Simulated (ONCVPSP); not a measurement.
# An ONCV potential for P, from input to tests

Do these settings give a usable potential? It is generated, then checked for transferability, scattering, ghosts and hardness.

Method: ONCVPSP 4.0.1, PBE, scalar-relativistic.

### 1 Settings

The settings as typed:

* element: phosphorus (P, Z = 15)
* type: optimised norm-conserving Vanderbilt (ONCV)
* frozen core: [Ne]
* valence charge: 5
* reference configuration: 3s2 3p3
* partial waves: 3s: rc 1.50 bohr, ncon 4, nbas 9, qcut 4.3 1/bohr, 2 projectors, debl 3.3 Ha; 3p: rc 1.25 bohr, ncon 4, nbas 7, qcut 7 1/bohr, 1 projector; d scattering state at 0.09 Ha: rc 1.40 bohr, ncon 5, nbas 8, qcut 6.8 1/bohr, 1 projector
* local potential: polynomial inside 1.10 bohr (lpopt 5, dvloc0 0 Ha)
* core correction: Teter function, fcfact 3, rcfact 1.5

The outer shells as boxes (Hund's rule for the drawing; the calculation is spin-unpolarised):

```
[Ne] core
3s [↑↓]
3p [↑ ][↑ ][↑ ]
```

### 2 The generation run

P.dat

```
# ATOM AND REFERENCE CONFIGURATION
# atsym  z   nc   nv     iexc    psfile
  P 15.00    3    2        4      upf
#
#   n    l    f
    1    0    2.00
    2    0    2.00
    2    1    6.00
    3    0    2.00
    3    1    3.00
#
# PSEUDOPOTENTIAL AND OPTIMIZATION
# lmax
    2
#
#   l,   rc,      ep,       ncon, nbas, qcut
    0    1.50    0.00    4    9    4.30
    1    1.25    0.00    4    7    7.00
    2    1.40    0.09    5    8    6.80
#
# LOCAL POTENTIAL
# lloc, lpopt,  rc(5),   dvloc0
    4    5    1.10    0.00
#
# VANDERBILT-KLEINMAN-BYLANDER PROJECTORs
# l, nproj, debl
    0    2    3.30
    1    1    2.30
    2    1    0.50
#
# MODEL CORE CHARGE
# icmod, fcfact, rcfact
    3    3.00    1.50
#
# LOG DERIVATIVE ANALYSIS
# epsh1, epsh2, depsh
   -2.00    5.00    0.02
#
# OUTPUT GRID
# rlmax, drl
    6.00    0.01
#
# TEST CONFIGURATIONS
# ncnf
    4
# nvcnf
#   n    l    f
    2
    3    0    2.00
    3    1    2.00
#
    2
    3    0    2.00
    3    1    1.00
#
    2
    3    0    2.00
    3    1    0.00
#
    2
    3    0    2.00
    3    1    2.50
#
```

Started as:

```sh
$ oncvpsp.x < P.dat > P.out
```

Output in P.out (without the consistency checks and plot data):

```text
ONCVPSP  (Optimized Norm-Conservinng Vanderbilt PSeudopotential)
scalar-relativistic version 4.0.1

#   n    l    f        energy (Ha)
    1    0    2.00    -7.6591891E+01
    2    0    2.00    -6.3940627E+00
    2    1    6.00    -4.5750485E+00
    3    0    2.00    -5.1336413E-01
    3    1    3.00    -2.0237180E-01

Reference configufation results
  iterations    26
  all-electron total energy (Ha)   -3.41902143D+02

Begin loop to  construct optimized pseudo wave functions
and semi-local pseudopoentials for all angular momenta

   Wellstate for l =  0  n =  5
     eigenvalue =   2.7866
     asymptotic potential =   3.2866
     half-point radius =  3.1784

Calculating optimized projector #   1

 for l=   0

    Fraction of norm inside rc  0.322490
    Optimizing pswf for qcut=   4.30 a_B^-1,  ecut=   9.27 Ha
    Residual kinetic energy error=  1.43D-03 Ha

    Energy error per electron        Cutoff
         Ha          eV             Ha
         0.01000     0.27211        6.55
         0.00100     0.02721        9.93
         0.00010     0.00272       55.17
         0.00001     0.00027      100.34

Calculating optimized projector #   2

 for l=   0

    Fraction of norm inside rc  0.098991
    Optimizing pswf for qcut=   4.30 a_B^-1,  ecut=   9.27 Ha
    Residual kinetic energy error=  1.13D-02 Ha

    Energy error per electron        Cutoff
         Ha          eV             Ha
         0.01000     0.27211        9.38
         0.00100     0.02721       20.09
         0.00010     0.00272       65.43
         0.00001     0.00027      135.05

Calculating optimized projector #   1

 for l=   1

    Fraction of norm inside rc  0.101087
    Optimizing pswf for qcut=   6.99 a_B^-1,  ecut=  24.41 Ha
    Residual kinetic energy error=  1.64D-03 Ha

    Energy error per electron        Cutoff
         Ha          eV             Ha
         0.01000     0.27211        4.04
         0.00100     0.02721       37.07
         0.00010     0.00272       89.09
         0.00001     0.00027      121.76

   Wellstate for l =  2  n =  3
     eigenvalue =   0.0900
     asymptotic potential =   0.5900
     half-point radius = 14.4929

Calculating optimized projector #   1

 for l=   2

    Fraction of norm inside rc  0.013154
    Optimizing pswf for qcut=   6.80 a_B^-1,  ecut=  23.14 Ha
    Residual kinetic energy error=  1.12D-04 Ha

    Energy error per electron        Cutoff
         Ha          eV             Ha
         0.01000     0.27211        4.49
         0.00100     0.02721       13.80
         0.00010     0.00272       23.72
         0.00001     0.00027       86.90

Construct Vanderbilt / Kleinmman-Bylander projectors

B matrix Hermiticity error, ll=   0
   1   2   -1.8208E-04

  Orthonormal projector coefficients  1.0459E+01  1.0908E+00

Model core correction analysis
  based on d2Exc/dn_idn_j

d2excae - all-electron derivatives

   -3.600912D-02   -2.855045D-02
   -2.855124D-02   -2.687748D-02

d2excps - pseudofunction derivatives with no core correction

   -3.840757D-02   -2.985933D-02
   -2.986144D-02   -2.759045D-02

rms 2nd derivative error    1.556495E-03

rmatch, rhocmatch    1.0471    1.1521

Teter function model core charge with specified parameters

d2excps - pseudofunction derivatives with core correction

   -3.452857D-02   -2.767526D-02
   -2.767644D-02   -2.635262D-02

rms 2nd derivative error    9.998428E-04

Pseudoatom total energy   -6.449664

Diagnostic tests using Vanderbilt-Kleinman-Bylander pseudopotentials
  1 or more projectors used as specified by nproj input data

   l    rcore       rmatch      e in        delta e   norm test  slope test

   0   1.5082044   1.5539967  -0.5133641  -0.0000031   1.0000257   0.9998849
   0   1.5082044   1.5539967   2.7866359  -0.0000008   1.0004047   1.0004047

   1   1.2529184   1.2909597  -0.2023718   0.0000072   1.0000211   1.0000139

   2   1.4037327   1.4463531   0.0900000   0.0000140   1.0000022   1.0000022

 Testing for bound ghosts
   n   l    E NL Schr. Eq   E Basis Diag.   E Cutoff

   1   0       -0.513367       -0.503848    152.45

   2   1       -0.202365       -0.110777     96.48

 Testing for highly-localized positive-energy ghosts
       l    <radius>/rc     E Basis Diag.   E Cutoff

       0        0.434139        3.882006    152.45  WARNING - GHOST(+)

       2        0.287402       53.039211    129.62  WARNING - GHOST(+)

       2        0.433163      140.805686    129.62  WARNING - GHOST(+)

Test configuration 0

   n   l     f        eae           eps        diff
   1   0  2.0000  -76.59189075
   2   0  2.0000   -6.39406272
   2   1  6.0000   -4.57504848
   3   0  2.0000   -0.51336413   -0.51336720   -3.07D-06
   3   1  3.0000   -0.20237180   -0.20236460    7.20D-06

    Total energies and differences
      AE_ref= -3.41902143D+02  AE_tst= -3.41902143D+02  dif=  0.00D+00
      PS_ref= -6.44966437D+00  PS_tst= -6.44966437D+00  dif= -3.55D-15
      PSP excitation error=  3.55D-15

Test configuration 1

   n   l     f        eae           eps        diff
   1   0  2.0000  -76.99054902
   2   0  2.0000   -6.78485345
   2   1  6.0000   -4.96658816
   3   0  2.0000   -0.85579034   -0.85543363    3.57D-04
   3   1  2.0000   -0.52239719   -0.52208170    3.15D-04

    Total energies and differences
      AE_ref= -3.41902143D+02  AE_tst= -3.41544589D+02  dif=  3.58D-01
      PS_ref= -6.44966437D+00  PS_tst= -6.09223747D+00  dif=  3.57D-01
      PSP excitation error=  1.27D-04

Test configuration 2

   n   l     f        eae           eps        diff
   1   0  2.0000  -77.48150135
   2   0  2.0000   -7.25895834
   2   1  6.0000   -5.44219278
   3   0  2.0000   -1.24787342   -1.24729360    5.80D-04
   3   1  1.0000   -0.89209700   -0.89169919    3.98D-04

    Total energies and differences
      AE_ref= -3.41902143D+02  AE_tst= -3.40840950D+02  dif=  1.06D+00
      PS_ref= -6.44966437D+00  PS_tst= -5.38898033D+00  dif=  1.06D+00
      PSP excitation error=  5.09D-04

Test configuration 3

   n   l     f        eae           eps        diff
   1   0  2.0000  -78.05541584
   2   0  2.0000   -7.80532563
   2   1  6.0000   -5.99094681
   3   0  2.0000   -1.67625132   -1.67691459   -6.63D-04

    Total energies and differences
      AE_ref= -3.41902143D+02  AE_tst= -3.39748055D+02  dif=  2.15D+00
      PS_ref= -6.44966437D+00  PS_tst= -4.29578066D+00  dif=  2.15D+00
      PSP excitation error=  2.04D-04

Test configuration 4

   n   l     f        eae           eps        diff
   1   0  2.0000  -76.77876559
   2   0  2.0000   -6.57800579
   2   1  6.0000   -4.75928111
   3   0  2.0000   -0.67726367   -0.67710955    1.54D-04
   3   1  2.5000   -0.35518017   -0.35503950    1.41D-04

    Total energies and differences
      AE_ref= -3.41902143D+02  AE_tst= -3.41763421D+02  dif=  1.39D-01
      PS_ref= -6.44966437D+00  PS_tst= -6.31096843D+00  dif=  1.39D-01
      PSP excitation error=  2.58D-05
```

It took 1.9 s on 1 thread of Intel Xeon 6975P-C, shared host.

Partial waves on a coarse radial grid (AE all-electron, PS pseudo):

```
r (bohr)    3s AE   3s PS    3p AE   3p PS
   0.075   0.1761  0.0166  -0.0879  0.0055
   0.150  -0.0382  0.0352  -0.2075  0.0207
   0.225  -0.2456  0.0572  -0.2795  0.0431
   0.300  -0.3558  0.0833  -0.2959  0.0702
   0.375  -0.3706  0.1138  -0.2680  0.1009
   0.450  -0.3155  0.1493  -0.2097  0.1350
   0.525  -0.2162  0.1906  -0.1332  0.1720
   0.600  -0.0941  0.2381  -0.0476  0.2102
   0.675   0.0361  0.2911   0.0407  0.2471
   0.750   0.1643  0.3478   0.1273  0.2810
   0.825   0.2841  0.4062   0.2096  0.3126
   0.900   0.3920  0.4649   0.2857  0.3451
   0.975   0.4862  0.5235   0.3547  0.3823
   1.050   0.5663  0.5811   0.4164  0.4255
   1.125   0.6328  0.6361   0.4708  0.4724
   1.200   0.6863  0.6856   0.5182  0.5183
   1.275   0.7278  0.7268   0.5587  0.5587
   1.350   0.7581  0.7577   0.5925  0.5925
   1.425   0.7783  0.7782   0.6201  0.6200
   1.500   0.7896  0.7896   0.6418  0.6418
   1.575   0.7931  0.7931   0.6581  0.6581
   1.650   0.7900  0.7900   0.6696  0.6696
   1.725   0.7812  0.7812   0.6768  0.6768
   1.800   0.7678  0.7678   0.6801  0.6801
   1.875   0.7505  0.7505   0.6800  0.6800
   1.950   0.7302  0.7302   0.6770  0.6770
```

Densities times 4π (e/bohr³); a dash where the program caps the true core:

```
r (bohr)  pseudo valence  true core  model core
   0.075          0.1133          –       3.431
   0.225          0.2392          –       3.239
   0.375          0.4015          –       2.884
   0.525          0.5856          –       2.418
   0.675           0.774          –       1.907
   0.825          0.9154      5.658       1.409
   0.975           1.038      1.933      0.9713
   1.125           1.168     0.6596      0.6213
   1.275           1.226     0.2271      0.3658
   1.425           1.164    0.07865      0.1959
   1.575           1.031    0.02741     0.09384
   1.725           0.872   0.009619     0.03913
   1.875          0.7151   0.003398     0.01355
```

### 3 The configuration tests of the same run

The tests as a table, with energies relative to 3s2 3p3.

| valence configuration | charge | ΔE all-electron (eV) | error AE − PS (meV) |
| --- | --- | --- | --- |
| 3s2 3p2 | +1 | 9.730 | +3.5 |
| 3s2 3p1 | +2 | 28.877 | +14 |
| 3s2 3p0 | +3 | 58.616 | +5.6 |
| 3s2 3p2.5 | +0.5 | 3.775 | +0.7 |

### 4 Does it scatter like the atom?

Taken from the files of the generation run. The phase is arctan(r·R′/R) of the radial function R, unwrapped, with energies in Ha. A pole is an energy at which the radial function vanishes at the test radius. The pseudo phase is shifted by a multiple of π to meet the all-electron one at the reference energy. Levels narrower than the energy grid can be missing from the poles. The last column is the largest difference on the grid between −0.5 and +0.5 Ha.

| channel | radius (bohr) | reference (Ha) | poles AE | poles PS | window around the reference with phases within 0.05 rad (Ha) | largest difference near zero (rad) |
| --- | --- | --- | --- | --- | --- | --- |
| s | 1.53 | -0.51 | 2.71 | 2.71, 3.96 | below 3.8 | 0.001 |
| p | 1.27 | -0.20 | none | 2.66 | -1.8 to 0.6 | 0.028 |
| d | 1.42 | 0.09 | 3.55 | 3.69 | the whole range | 0.001 |

Phases (rad) along the scan:

```
E (Ha)    p AE    p PS    d AE    d PS
 -1.98   0.993   0.938   1.081   1.083
 -1.62   0.903   0.858   1.021   1.023
 -1.26   0.785   0.751   0.940   0.941
 -0.90   0.626   0.605   0.824   0.825
 -0.54   0.409   0.403   0.653   0.654
 -0.18   0.129   0.129   0.393   0.394
  0.18  -0.194  -0.207   0.019   0.019
  0.54  -0.501  -0.549  -0.413  -0.411
  0.90  -0.750  -0.837  -0.774  -0.771
  1.26  -0.936  -1.057  -1.023  -1.018
  1.62  -1.072  -1.224  -1.189  -1.183
  1.98  -1.173  -1.357  -1.303  -1.296
  2.34  -1.250  -1.472  -1.387  -1.379
  2.70  -1.311  -1.583  -1.453  -1.443
  3.06  -1.360  -1.705  -1.507  -1.495
  3.42  -1.401  -1.862  -1.554  -1.540
  3.78  -1.435  -2.103  -1.598  -1.580
  4.14  -1.465  -2.527  -1.641  -1.618
  4.50  -1.492  -3.179  -1.685  -1.656
  4.86  -1.516  -3.729  -1.735  -1.696
```

### 5 Plane-wave cutoff and ghosts

From the same output: the cutoffs (Ha) at which the residual kinetic energy of the hardest occupied pseudo-wave falls to 1 and 0.1 mHa per electron are 37 Ha and 89 Ha.

The program's own ghost test: no bound ghost flagged; GHOST(+) flagged for s at 105.6 eV, d at 1443.3 eV, d at 3831.5 eV.

Cutoff (Ha) at which the first wave of each channel reaches a given error (Ha per electron):

```
  error      s      p     d
1.0e-02    6.5    4.0   4.5
3.2e-03    8.2   20.1   8.8
1.0e-03    9.9   37.1  13.8
3.2e-04   19.8   78.1  18.8
1.0e-04   55.2   89.1  23.7
3.2e-05   91.0   97.2  45.3
1.0e-05  100.3  121.8  86.9
```

### 6 Summary of results

| quantity | value |
| --- | --- |
| cutoffs for 1 and 0.1 mHa per electron, occupied waves | 37 Ha and 89 Ha |
| bound ghosts | none found |
| GHOST(+) flags | s at 106 eV, d at 1443 eV (1 near or above the test basis's cutoff) |
| largest test error (AE − PS) | +14 meV, for 3s2 3p1 |
| largest phase difference near zero energy, channels read | 0.028 rad |
| rms error of d²Exc/dn², without and with the model core | 1.56 and 1.00 mHa |

**Reading.** The worst unpolarised test, 3s2 3p1, is off by 14 meV on 28.9 eV; by total energies transferability rates as good. By its cutoff, 37 Ha for the looser tolerance, it is hard. At the looser tolerance the 3p wave is the slowest; 3s needs 10 Ha. It is free of bound ghosts as far as tested. The program also flags highly localised states, GHOST(+) (s, d). All of this concerns the isolated atom, not yet a solid.
